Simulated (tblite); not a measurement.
# CH5ISi (SMILES [H][Si]([H])(C)I) at GFN2-xTB

Aim: the vertical singlet–triplet gap of CH5ISi at GFN2-xTB, from 2 runs. 

Program for the calculation: tblite 0.8.0.

22 further runs of the same task are left out: 22 set aside as unsound or not needed.

### Step 1. Starting point

CH5ISi: 8 atoms, total charge 0, spin state singlet. SMILES: `[H][Si]([H])(C)I`. The coordinates come from a GFN2-xTB relaxation.

Bond lengths: Si1–C4 1.887 Å, Si1–I8 2.473 Å, Si1–H2 1.456 Å, Si1–H3 1.456 Å, C4–H5 1.087 Å, C4–H6 1.087 Å, C4–H7 1.088 Å. Some angles: C4–Si1–I8 107.5°, Si1–C4–H5 111.1°, Si1–C4–H6 111.3°, Si1–C4–H7 111.2°, H2–Si1–C4 112.6°, H2–Si1–I8 105.4°, H3–Si1–C4 112.6°, H3–Si1–I8 105.5°, H5–C4–H6 107.8°, H5–C4–H7 107.7°.

### Step 2. Energy and gradient at GFN2-xTB

The input, job.py:

```python
import json
import numpy as np
from tblite.interface import Calculator

symbols = ["Si", "H", "H", "C", "H", "H", "H", "I"]
numbers = np.array([14, 1, 1, 6, 1, 1, 1, 53])
positions = np.array([
    [0.515740, -0.596810, 0.369320],
    [0.475470, -0.683500, 1.822170],
    [1.868210, -0.705140, -0.158230],
    [-0.403670, 0.912240, -0.293560],
    [0.034610, 1.833020, 0.082280],
    [-1.449800, 0.898810, 0.000730],
    [-0.368770, 0.949220, -1.380270],
    [-0.671810, -2.607840, -0.442430],
]) / 0.529177210903  # angstrom to bohr

calculator = Calculator("GFN2-xTB", numbers, positions, charge=0, uhf=0)
calculator.set("accuracy", 0.1)
calculator.add("spin-polarization", 1.0)
res = calculator.singlepoint()

print(f"Total energy: {res.get('energy') * 2625.4996:.8f} kJ/mol")
eps = np.atleast_2d(res.get("orbital-energies")) * 27.211386
occ = np.atleast_2d(res.get("orbital-occupations"))
filled = occ.sum(axis=0) if eps.shape[0] == 1 else occ[0]
homo = np.nonzero(filled > 0.5)[0].max()
print(f"HOMO {eps[0, homo]:.4f} eV")
if homo + 1 < eps.shape[1]:
    print(f"LUMO {eps[0, homo + 1]:.4f} eV, gap {eps[0, homo + 1] - eps[0, homo]:.4f} eV")
mu = res.get("dipole") * 2.541746
print(f"Dipole moment: {np.linalg.norm(mu):.4f} D, components " + " ".join(f"{c:.4f}" for c in mu))
q = res.get("charges")
g = res.get("gradient")
print("atom     charge      dE/dx        dE/dy        dE/dz   (Eh/bohr)")
for i, s in enumerate(symbols):
    print(f"{s:<2}{i + 1:<3} {q[i]:9.4f} {g[i, 0]:12.7f} {g[i, 1]:12.7f} {g[i, 2]:12.7f}")
print(f"gradient norm {np.linalg.norm(g):.6f} Eh/bohr")
out = {k: np.asarray(res.get(k)).tolist() for k in ("energy", "gradient", "charges", "dipole", "orbital-energies", "orbital-occupations")}
out.update(symbols=symbols, positions=(positions * 0.529177210903).tolist())
json.dump(out, open("results.json", "w"))
```

The run is started by

```
python job.py
```

The log of the run:

```text
------------------------------------------------------------
  cycle        total energy    energy error   density error
------------------------------------------------------------
      1     -10.06313924829  -1.0155945E+01   2.1837057E-01
      2     -10.22664499059  -1.6350574E-01   1.1708928E-01
      3     -10.26903813479  -4.2393144E-02   5.9426166E-02
      4     -10.26626578347   2.7723513E-03   4.7268338E-02
      5     -10.27270241021  -6.4366267E-03   2.6799434E-02
      6     -10.27086943394   1.8329763E-03   2.1473569E-02
      7     -10.27399792310  -3.1284892E-03   5.1665555E-03
      8     -10.27410334270  -1.0541960E-04   1.8056608E-03
      9     -10.27409668444   6.6582600E-06   2.0433955E-03
     10     -10.27410837790  -1.1693454E-05   2.7411235E-04
     11     -10.27410832130   5.6598958E-08   1.6500725E-04
     12     -10.27410842366  -1.0236391E-07   4.2357574E-05
     13     -10.27410842553  -1.8708501E-09   3.4958862E-06
     14     -10.27410842555  -1.8980373E-11   3.2804576E-06
     15     -10.27410842553   1.7886137E-11   1.9631870E-06
------------------------------------------------------------

 total:                                   0.008 sec
Total energy: -26974.66756159 kJ/mol
HOMO -11.1576 eV
LUMO -5.8037 eV, gap 5.3539 eV
Dipole moment: 5.7120 D, components 2.4256 4.9030 1.6445
atom     charge      dE/dx        dE/dy        dE/dz   (Eh/bohr)
Si1      0.4916   -0.0000770   -0.0001411   -0.0001653
H 2     -0.0890    0.0000351   -0.0000125    0.0000902
H 3     -0.0889    0.0000039   -0.0000356   -0.0000317
C 4     -0.1897   -0.0003150   -0.0003497    0.0004459
H 5      0.0204    0.0000122    0.0002091    0.0000591
H 6      0.0369    0.0002014    0.0000194   -0.0001602
H 7      0.0355    0.0000662    0.0001344   -0.0003554
I 8     -0.2168    0.0000732    0.0001759    0.0001173
gradient norm 0.000893 Eh/bohr
```

Wall time 0.21 s (1 thread of Intel Xeon at 2.70GHz, shared host).

### Step 3. The triplet, same level

The input, input.xyz:

```xyz
8

Si     0.515740    -0.596810     0.369320
H      0.475470    -0.683500     1.822170
H      1.868210    -0.705140    -0.158230
C     -0.403670     0.912240    -0.293560
H      0.034610     1.833020     0.082280
H     -1.449800     0.898810     0.000730
H     -0.368770     0.949220    -1.380270
I     -0.671810    -2.607840    -0.442430
```

The input, calc.py:

```python
"""GFN2-xTB energy and gradient with ASE"""
import json
import numpy as np
from ase.io import read
from tblite.ase import TBLite
from ase.units import Hartree
from ase.units import Debye

molecule = read("input.xyz")
start = molecule.get_positions()

molecule.calc = TBLite(
    method="GFN2-xTB",
    charge=0,
    multiplicity=3,
    accuracy=0.1,
    spin_polarization=1.0,
)
print(f"Potential energy: {molecule.get_potential_energy() / Hartree:.6f} Eh")
print(f"Dipole: {np.linalg.norm(molecule.get_dipole_moment()) / Debye:.4f} D")
print("Charges:", np.round(molecule.get_charges(), 4))
print("Forces (eV/angstrom):")
for a, F in zip(molecule, molecule.get_forces()):
    print(f"{a.symbol:<2} {F[0]:11.6f} {F[1]:11.6f} {F[2]:11.6f}")
json.dump(dict(energy=molecule.get_potential_energy(), forces=molecule.get_forces().tolist(), dipole=molecule.get_dipole_moment().tolist(), charges=molecule.get_charges().tolist(),
               symbols=molecule.get_chemical_symbols(), start=start.tolist(), final=molecule.positions.tolist()), open("results.json", "w"))
```

The run is started by

```
python calc.py
```

The log of the run:

```text
------------------------------------------------------------
  cycle        total energy    energy error   density error
------------------------------------------------------------
      1     -9.851202887828  -9.9440089E+00   1.9902939E-01
      2     -9.810676565615   4.0526322E-02   3.2128350E-01
      3     -9.968225239485  -1.5754867E-01   2.5329432E-01
      4     -10.00287358082  -3.4648341E-02   1.8347353E-01
      5     -10.03774029813  -3.4866717E-02   1.5177288E-01
      6     -10.04649698430  -8.7566862E-03   1.2089118E-01
      7     -10.00366958272   4.2827402E-02   1.7026019E-01
      8     -10.02162515091  -1.7955568E-02   1.3777226E-01
      9     -10.06471909140  -4.3093940E-02   3.8682596E-02
     10     -10.06904560347  -4.3265121E-03   3.6949032E-02
     11     -10.06334179473   5.7038087E-03   5.9133954E-02
     12     -10.06776318597  -4.4213912E-03   3.4219683E-02
     13     -10.06759686956   1.6631640E-04   3.8296908E-02
     14     -10.06498783189   2.6090377E-03   4.3480313E-02
     15     -10.06533313647  -3.4530458E-04   4.1678527E-02
     16     -10.06754106640  -2.2079299E-03   3.1388767E-02
     17     -10.06979752859  -2.2564622E-03   1.5623557E-02
     18     -10.07045911054  -6.6158196E-04   3.7852744E-03
     19     -10.07050425900  -4.5148452E-05   1.6956047E-03
     20     -10.07050823427  -3.9752760E-06   1.0773459E-03
     21     -10.07051154138  -3.3071112E-06   4.6033932E-04
     22     -10.07051147043   7.0954023E-08   3.9210991E-04
     23     -10.07051182306  -3.5263458E-07   1.3499506E-04
     24     -10.07051185392  -3.0860109E-08   1.1711548E-04
     25     -10.07051186636  -1.2434020E-08   6.9125909E-05
     26     -10.07051187253  -6.1749255E-09   1.4584893E-05
     27     -10.07051187263  -1.0000534E-10   8.2205111E-06
     28     -10.07051187272  -9.1247898E-11   3.9046353E-06
     29     -10.07051187271   1.2180479E-11   3.1171398E-06
     30     -10.07051187273  -1.9273472E-11   5.6550500E-07
------------------------------------------------------------

 total:                                   0.014 sec
Potential energy: -10.070512 Eh
Dipole: 2.6087 D
Charges: [ 0.2893 -0.0587 -0.0586 -0.1322  0.0247  0.0197  0.0205 -0.1047]
Forces (eV/angstrom):
Si    2.808511    2.452761    1.919745
H    -0.323526   -0.004617   -0.051287
H    -0.156597   -0.015127   -0.290379
C    -0.622102    1.237384   -0.471297
H    -0.030014   -0.206875   -0.016901
H     0.115197   -0.189222    0.042250
H     0.093370   -0.202987    0.150372
I    -1.884838   -3.071316   -1.282503
```

Run time: 1 s. Hardware: 1 thread of Intel Xeon at 2.70GHz, shared host.

### Step 4. Results

Level: GFN2-xTB.

| quantity | value |
| --- | --- |
| singlet: total energy | -10.27411 Eh |
| singlet: dipole moment | 5.71 D |
| singlet: HOMO energy | -11.16 eV |
| singlet: LUMO energy | -5.80 eV |
| singlet: HOMO–LUMO gap | 5.35 eV |
| singlet: largest force on an atom | 0.033 eV/Å |
| triplet: total energy | -10.07051 Eh |
| triplet: dipole moment | 2.61 D |
| triplet: largest force on an atom | 4.194 eV/Å |
| vertical energy of the triplet above the singlet | 5.540 eV |

**Reading.** At this shape the triplet lies 5.54 eV (128 kcal/mol) above the singlet. Mulliken charges (singlet) run from -0.22 on I8 to +0.49 on Si1.
